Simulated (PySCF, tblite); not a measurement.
# C4H5BrFO radical: geometry, infrared bands and EPR parameters

Aim: predict the infrared bands and EPR parameters of C4H5BrFO radical (`F/C=C\OC[CH]Br`).

Programs: tblite 0.8.0 and PySCF 2.14.0, with density-fitted response routines of our own. Each step states its level of theory. These are calculated values for one molecule in the gas phase, unless marked as measured. Atoms are numbered from 0 throughout.

### 1 The molecule as given

12 atoms, charge 0, multiplicity 2; geometry from: force field or distance geometry start.

Bonds of the start (Å): F0–C1 1.36, C1–C2 1.34, C2–O3 1.38, O3–C4 1.40, C4–C5 1.48, C5–Br6 1.87, C1–H7 1.11, C2–H8 1.07, C4–H9 1.11, C4–H10 1.12, C5–H11 1.09.

### 2 Relaxing the molecule with GFN2-xTB

Job settings and geometry (Å):

```
{"job": {"kind": "relax", "xc": "GFN2-xTB", "basis": "xTB"}, "charge": 0, "multiplicity": 2}
F      1.807300     0.708200    -1.338400
C      2.202600     0.056700    -0.212400
C      1.343800    -0.162000     0.798600
O      0.062100     0.318100     0.599800
C     -0.900300    -0.254300    -0.242500
C     -2.193100     0.461700    -0.254300
Br    -3.498200    -0.064900     0.973400
H      3.246800    -0.294000    -0.110400
H      1.699100    -0.681800     1.669100
H     -0.471100    -0.239300    -1.267500
H     -1.110400    -1.338900    -0.030600
H     -2.187300     1.489900    -0.611000
```

On the command line:

```
$ OMP_NUM_THREADS=1 python probes_run.py task.json out
```

The driver reads the jobs from task.json and runs them one after another.

The log of the run:

```text
step      E/eV     max force
  0    -649.21120    2.723
  1    -649.41117    1.279
  2    -649.49541    1.002
  3    -649.55297    0.733
  4    -649.59414    0.590
  5    -649.61181    0.328
  6    -649.62194    0.284
  7    -649.62794    0.234
  8    -649.63332    0.215
  9    -649.63625    0.180
 10    -649.63914    0.186
 11    -649.64239    0.180
 12    -649.64630    0.236
 13    -649.64994    0.213
 14    -649.65272    0.156
 15    -649.65503    0.159
 16    -649.65814    0.203
 17    -649.66275    0.221
 18    -649.66799    0.229
 19    -649.67333    0.240
 20    -649.68040    0.208
 21    -649.68810    0.290
 22    -649.69694    0.334
 23    -649.70637    0.301
 24    -649.71614    0.248
 25    -649.72464    0.244
 26    -649.72975    0.215
 27    -649.72900    0.243
 28    -649.73393    0.139
 29    -649.73543    0.135
 30    -649.74096    0.156
 31    -649.74353    0.172
 32    -649.74849    0.230
 33    -649.75288    0.212
 34    -649.75981    0.252
 35    -649.76568    0.254
 36    -649.77185    0.189
 37    -649.77616    0.129
 38    -649.77899    0.091
 39    -649.77998    0.127
 40    -649.78125    0.143
 41    -649.78210    0.098
 42    -649.78423    0.084
 43    -649.78614    0.107
 44    -649.78961    0.141
 45    -649.79290    0.160
 46    -649.79570    0.162
 47    -649.79814    0.147
 48    -649.80072    0.116
 49    -649.80260    0.108
 50    -649.80341    0.111
 51    -649.80396    0.080
 52    -649.80445    0.056
 53    -649.80572    0.060
 54    -649.80672    0.075
 55    -649.80738    0.057
 56    -649.80778    0.048
 57    -649.80812    0.048
 58    -649.80839    0.043
 59    -649.80857    0.034
 60    -649.80869    0.044
 61    -649.80881    0.048
 62    -649.80899    0.047
 63    -649.80923    0.038
 64    -649.80956    0.051
 65    -649.80998    0.053
 66    -649.81051    0.073
 67    -649.81125    0.085
 68    -649.81236    0.112
 69    -649.81409    0.131
 70    -649.81671    0.190
 71    -649.82017    0.203
 72    -649.82195    0.270
 73    -649.82190    0.235
 74    -649.82241    0.322
 75    -649.82456    0.151
 76    -649.82538    0.061
 77    -649.82579    0.056
 78    -649.82656    0.136
 79    -649.82733    0.095
 80    -649.82810    0.041
 81    -649.82831    0.044
 82    -649.82855    0.052
 83    -649.82902    0.055
 84    -649.82868    0.171
 85    -649.82962    0.036
 86    -649.82987    0.038
 87    -649.82988    0.145
 88    -649.83037    0.034
 89    -649.83056    0.032
 90    -649.82637    0.408
 91    -649.83090    0.025
 92    -649.83115    0.026
 93    -649.82907    0.357
 94    -649.83172    0.029
 95    -649.83214    0.032
 96    -649.82887    0.419
 97    -649.83272    0.034
 98    -649.83318    0.035
 99    -649.82916    0.464
100    -649.83391    0.037
101    -649.83448    0.049
102    -649.83004    0.516
103    -649.83557    0.060
104    -649.83636    0.070
105    -649.83135    0.548
106    -649.83814    0.088
107    -649.83938    0.098
108    -649.83443    0.591
109    -649.84246    0.089
110    -649.84441    0.097
111    -649.84245    0.516
112    -649.84953    0.074
113    -649.85202    0.089
114    -649.84793    0.470
115    -649.85680    0.107
116    -649.85847    0.130
117    -649.85838    0.168
118    -649.86093    0.068
119    -649.86147    0.065
120    -649.86227    0.057
121    -649.86259    0.041
122    -649.86285    0.039
123    -649.86298    0.035
124    -649.86310    0.024
125    -649.86319    0.023
126    -649.86326    0.023
127    -649.86338    0.035
128    -649.86353    0.045
129    -649.86363    0.047
130    -649.86373    0.039
131    -649.86382    0.029
132    -649.86388    0.022
133    -649.86393    0.018
134    -649.86398    0.021
135    -649.86405    0.023
136    -649.86415    0.030
137    -649.86429    0.043
138    -649.86446    0.054
139    -649.86465    0.048
140    -649.86480    0.029
141    -649.86490    0.027
142    -649.86496    0.029
143    -649.86503    0.033
144    -649.86515    0.034
145    -649.86530    0.030
146    -649.86543    0.023
147    -649.86551    0.019
148    -649.86557    0.020
149    -649.86560    0.032
150    -649.86563    0.017
151    -649.86565    0.007
```

Along the way: (not every step is listed)

```
step  energy from step 0 (eV)  largest force (eV/Å)
   0                   0.0000                2.7227
   1                  -0.2000                1.2786
   2                  -0.2842                1.0018
   3                  -0.3418                0.7328
   4                  -0.3829                0.5900
   5                  -0.4006                0.3278
   6                  -0.4107                0.2837
   7                  -0.4167                0.2344
   8                  -0.4221                0.2154
  21                  -0.4769                0.2899
  34                  -0.5486                0.2519
  47                  -0.5869                0.1471
  60                  -0.5975                0.0437
  73                  -0.6107                0.2349
  86                  -0.6187                0.0378
  99                  -0.6180                0.4636
 112                  -0.6383                0.0739
 125                  -0.6520                0.0225
 138                  -0.6533                0.0542
 146                  -0.6542                0.0226
 147                  -0.6543                0.0194
 148                  -0.6544                0.0203
 149                  -0.6544                0.0320
 150                  -0.6544                0.0175
 151                  -0.6544                0.0067
```

Distances of close pairs at the start and the end, largest changes first:

```
  bond  before (Å)  after (Å)  change (Å)
 C2–O3       1.383      1.348      -0.035
 C1–H7       1.106      1.077      -0.030
C4–H10       1.125      1.101      -0.024
C5–Br6       1.868      1.846      -0.022
 C1–C2       1.344      1.326      -0.018
C5–H11       1.088      1.073      -0.015
 O3–C4       1.401      1.416      +0.014
 C2–H8       1.074      1.081      +0.006
```

The next job starts from the end point, and lists it.

### 3 Infrared spectrum with GFN2-xTB

Job settings and geometry (Å):

```
{"job": {"kind": "ir", "xc": "GFN2-xTB", "basis": "xTB"}, "charge": 0, "multiplicity": 2}
F      1.516822    -0.882361    -1.442529
C      2.074995    -0.396134    -0.308716
C      1.406410     0.167989     0.688203
O      0.090479     0.405721     0.860434
C     -0.804187     0.001877    -0.159613
C     -2.169215     0.365399     0.272828
Br    -3.623356    -0.264867    -0.673769
H      3.144444    -0.519384    -0.301721
H      1.968040     0.517756     1.542455
H     -0.535160     0.502029    -1.110460
H     -0.730893    -1.081877    -0.340346
H     -2.337180     1.183166     0.947209
```

The log of the run:

```text
mode    cm-1     km/mol
  1      34.8      1.10
  2      75.9      0.53
  3      97.5      5.74
  4     136.1     12.24
  5     221.2     10.50
  6     273.8     16.00
  7     282.0     22.19
  8     370.1      2.41
  9     446.9      1.81
 10     732.9     13.57
 11     743.7      6.19
 12     794.6     21.34
 13     843.5      0.62
 14     934.1      3.32
 15     972.3      7.94
 16    1010.4    117.75
 17    1121.3    131.54
 18    1127.1     43.45
 19    1160.2      5.40
 20    1203.8     30.32
 21    1251.1     49.42
 22    1290.7     73.60
 23    1330.6      3.08
 24    1443.5     16.21
 25    1737.2    140.15
 26    2762.2     14.70
 27    2868.0     24.36
 28    3087.5      6.30
 29    3120.8     13.67
 30    3135.1      1.91
```

The strongest bands and the atoms that carry them (share of the mass-weighted mode):

```
cm⁻¹  km/mol                               atoms
1010   117.8  C1 21 %, F0 21 %, C4 20 %, H8 16 %
1121   131.5  O3 24 %, H7 18 %, C4 15 %, C2 13 %
1127    43.5          H11 40 %, C4 25 %, O3 12 %
1204    30.3          H9 41 %, C5 27 %, H11 21 %
1251    49.4           H7 36 %, H8 34 %, O3 14 %
1291    73.6  H8 40 %, H7 29 %, C1 16 %, C2 12 %
1737   140.2                    C2 51 %, C1 43 %
2868    24.4                            H10 89 %
```

### 4 EPR parameters: B3LYP/def2-TZVP-core+pcH-1

The job, as its differences from that of step 3:

```diff
@@ -1,2 +1,2 @@
-{"job": {"kind": "ir", "xc": "GFN2-xTB", "basis": "xTB"}, "charge": 0, "multiplicity": 2}
+{"job": {"kind": "epr", "basis": "pcH-1"}, "charge": 0, "multiplicity": 2}
 F      1.516822    -0.882361    -1.442529
```

With the program's defaults for keys left out, this is: UKS B3LYP, def2-TZVP-core on Br, pcH-1 on C F H O, non-relativistic, mean-field spin-orbit, GIAO.

The log of the run:

```text
UKS, coarse grid
  cycle   1  E = -2904.51407310  |g| = 1.63e+00
  cycle   2  E = -2904.40277273  |g| = 9.28e-01
  cycle   3  E = -2904.45598011  |g| = 6.91e-01
  cycle   4  E = -2904.60854558  |g| = 1.31e-01
  cycle   5  E = -2904.61315781  |g| = 5.13e-02
  cycle   6  E = -2904.61423058  |g| = 1.54e-02
  cycle   7  E = -2904.61430188  |g| = 2.26e-03
  cycle   8  E = -2904.61430414  |g| = 9.70e-04
UKS, final grid
  cycle   1  E = -2904.61432333  |g| = 1.15e-03
  cycle   2  E = -2904.61432259  |g| = 1.76e-03
  cycle   3  E = -2904.61432393  |g| = 1.37e-04
  cycle   4  E = -2904.61432394  |g| = 5.61e-05
  cycle   5  E = -2904.61432394  |g| = 3.11e-05
  cycle   6  E = -2904.61432394  |g| = 1.59e-05
E = -2904.61432394 Eh   <S^2> = 0.7545 (exact 0.7500)
g shifts (ppm)      1          2          3
  rmc          -167       -167       -167
  gc             -9         28         38
  oz_so       -3638      18187      23381
  total       -3814      18049      23253
hyperfine (MHz)  atom isotope    a_iso     a_fc   dipolar eigenvalues
    0   19F       2.19       2.18     -1.41     -1.01      2.42
    1   13C       0.05       0.06     -0.29     -0.13      0.41
    2   13C      -1.03      -1.02     -0.42     -0.25      0.66
    3   17O      -4.77      -4.77     -1.84      0.70      1.14
    4   13C     -34.87     -34.94     -2.21     -1.02      3.23
    5   13C     132.45     129.54    -81.25    -79.91    161.16
    6  79Br       2.30      10.49   -142.71    -74.39    217.11
    7    1H      -0.06      -0.06     -0.50     -0.49      0.99
    8    1H       0.09       0.09     -0.89     -0.75      1.64
    9    1H     126.99     126.95     -5.37     -2.33      7.69
   10    1H      70.07      70.00     -5.18     -4.52      9.70
   11    1H     -56.01     -56.59    -37.38     -1.91     39.29
```

Run time: 3 min. Hardware: 1 thread of Arm Neoverse V1, shared host; peak memory 1.2 GiB.

Principal g values 1.99851, 2.02037, 2.02557; g(iso) = 2.01482, against 2.00232 for a free electron.

Mean a(iso) over the nuclei that a row names, and the largest dipolar term of the row (other rows stand at the frozen geometry):

```
 nuclei  isotope  a(iso) (MHz)  a(iso) (G, at g = 2.0023)  largest dipolar term (MHz)
     C5      13C         132.4                       47.3                       161.2
H9, H10       1H          98.5                       35.2                         9.7
    H11       1H         -56.0                      -20.0                        39.3
     C4      13C         -34.9                      -12.4                         3.2
     O3      17O          -4.8                       -1.7                        -1.8
    Br6     79Br           2.3                        0.8                       217.1
     F0      19F           2.2                        0.8                         2.4
     C2      13C          -1.0                       -0.4                         0.7
     H8       1H           0.1                        0.0                         1.6
     H7       1H          -0.1                        0.0                         1.0
     C1      13C           0.1                        0.0                         0.4
```

Mulliken spin populations:

```
atom  value (e)
  F0       0.00
  C1       0.00
  C2       0.00
  O3       0.00
  C4      -0.08
  C5       0.96
 Br6       0.07
  H7       0.00
  H8       0.00
  H9       0.06
 H10       0.03
 H11      -0.04
```

In first order the couplings over 0.8 MHz of 1H, 79Br, 19F give 48 distinct lines over 93.5 G, if the averaged nuclei exchange fast; the same motion can average rows kept apart here too.

Orbitals, density, ELF and potential are computed afterwards from the orbital file.

ELF in a plane through or near 10 of the atoms.

Ten even steps from ' ' (0.00) to '@' (1.00):
```
                                                        
                                                        
                                                        
                --**==                                  
              ==@@@@@@    ..::..    ==++::              
              ##@@@@@@..  ++##==  ::@@@@%%::            
              ++@@@@@@==--%%%%##  ++@@@@@@--            
                ++%%##==##++##**  ++@@@@%%..            
          ....  ..==::..%%==****::++==##++....----..    
        ++@@@@##--**##==++**%%==++##**::++==**##**--    
        %%@@@@@@**@@----  ..====::%%++##**::--%%%%++..  
        %%@@@@@@**..==..  ..****==::::**::**==++##++..  
        --%%##==::**####--  --++--  ..**--==--++**--    
          ..    --%%++%%**    ..    ::##%%##****--..    
                ++%%%%##++          ::##%%%%##++..      
                --++**==..          ..==****++::        
                  ....                ..::::..          
                                                        
                                                        
                                                        
```
The map spans 12.4 Å across and 8.6 Å up, centred on the molecule. Atoms in the plane (x, y in Å): F0 (-1.6, -1.6), C1 (-2.1, -0.4), C2 (-1.4, 0.7), O3 (-0.1, 1.0), C4 (0.8, -0.2), C5 (2.2, 0.3), Br6 (3.6, -0.9), H7 (-3.2, -0.4), H8 (-1.9, 1.7), H11 (2.4, 1.3).

log10 of the density (e/Å³) in the same plane.

Values, 10 rows by 14 columns:
```
-4.0 -4.0 -4.0 -4.0 -4.0 -4.0 -4.0 -4.0 -4.0 -4.0 -4.0 -4.0 -4.0 -4.0
-4.0 -4.0 -4.0 -4.0 -3.2 -3.0 -3.5 -3.9 -4.0 -3.6 -3.7 -4.0 -4.0 -4.0
-4.0 -4.0 -4.0 -2.9 -1.6 -1.3 -1.8 -1.7 -2.3 -2.0 -2.1 -3.1 -4.0 -4.0
-4.0 -4.0 -3.7 -2.3 -0.7  0.1 -0.4  0.0 -1.2 -0.5 -0.8 -2.2 -3.1 -3.9
-4.0 -4.0 -2.6 -1.6 -0.7  0.6  0.4  0.7 -0.4  0.3 -0.3 -1.2 -1.9 -2.9
-4.0 -3.7 -1.7  0.0  0.3  0.3 -0.9  0.0  0.5  0.0  0.1  0.3 -0.9 -2.2
-4.0 -3.9 -2.2 -1.0 -0.4  0.6 -0.7 -0.7 -0.7 -1.0  0.1  0.8 -0.8 -2.3
-4.0 -4.0 -3.4 -2.4 -0.8  0.6 -0.8 -2.0 -2.0 -1.6 -0.7 -0.7 -1.7 -2.9
-4.0 -4.0 -4.0 -3.8 -2.1 -1.4 -2.2 -3.4 -3.3 -2.6 -2.1 -2.1 -2.8 -3.8
-4.0 -4.0 -4.0 -4.0 -4.0 -4.0 -4.0 -4.0 -4.0 -3.9 -3.4 -3.5 -4.0 -4.0
```
The map spans 12.4 Å across and 8.6 Å up, centred on the molecule. Atoms in the plane (x, y in Å): F0 (-1.6, -1.6), C1 (-2.1, -0.4), C2 (-1.4, 0.7), O3 (-0.1, 1.0), C4 (0.8, -0.2), C5 (2.2, 0.3), Br6 (3.6, -0.9), H7 (-3.2, -0.4), H8 (-1.9, 1.7), H11 (2.4, 1.3).

On the surface of density 0.002 e/bohr³ the electrostatic potential runs from -0.79 V near O3 to 1.26 V near H7.

The spin density lies nearest to C5 63 %; Br6 16 %; H11 9 %.

### 5 What came out

```
                                                                  quantity                  value
                                 strongest single infrared mode (GFN2-xTB)  1737 cm⁻¹, 140 km/mol
                                              zero-point energy (GFN2-xTB)          49.5 kcal/mol
                                                            g(iso) (B3LYP)                2.01482
                                                                      ⟨S²⟩     0.755 (exact 0.75)
                                        largest a(iso) (averaged by class)   13C on C5, 132.4 MHz
potential on the surface of density 0.002 e/bohr³, 1st and 99th percentile     -0.79 V and 1.26 V
```

What this shows: The optimisation took 151 steps and gained 0.654 eV; among the close pairs (by a distance rule), C2–O3 changed most, from 1.383 to 1.348 Å. No mode is imaginary among the 30: a minimum at this level. The strongest single mode, at 1737 cm⁻¹, moves mainly C2 and C1. Unscaled tight-binding wavenumbers are off by several per cent, some by more. Its intensities can rank the bands wrongly. C5 carries the largest spin population, 0.96 e. The isotropic g lies 12.5 ppt above the free-electron value. The hyperfine terms hold no scalar relativity, which the heavier nuclei need. These values are for one conformer; the search (at its own cheap level) found 2 more, at 0.00, 2.96 kcal/mol (those within 0.05 may be mirror or relabelled copies), and measured spectra average over such forms.
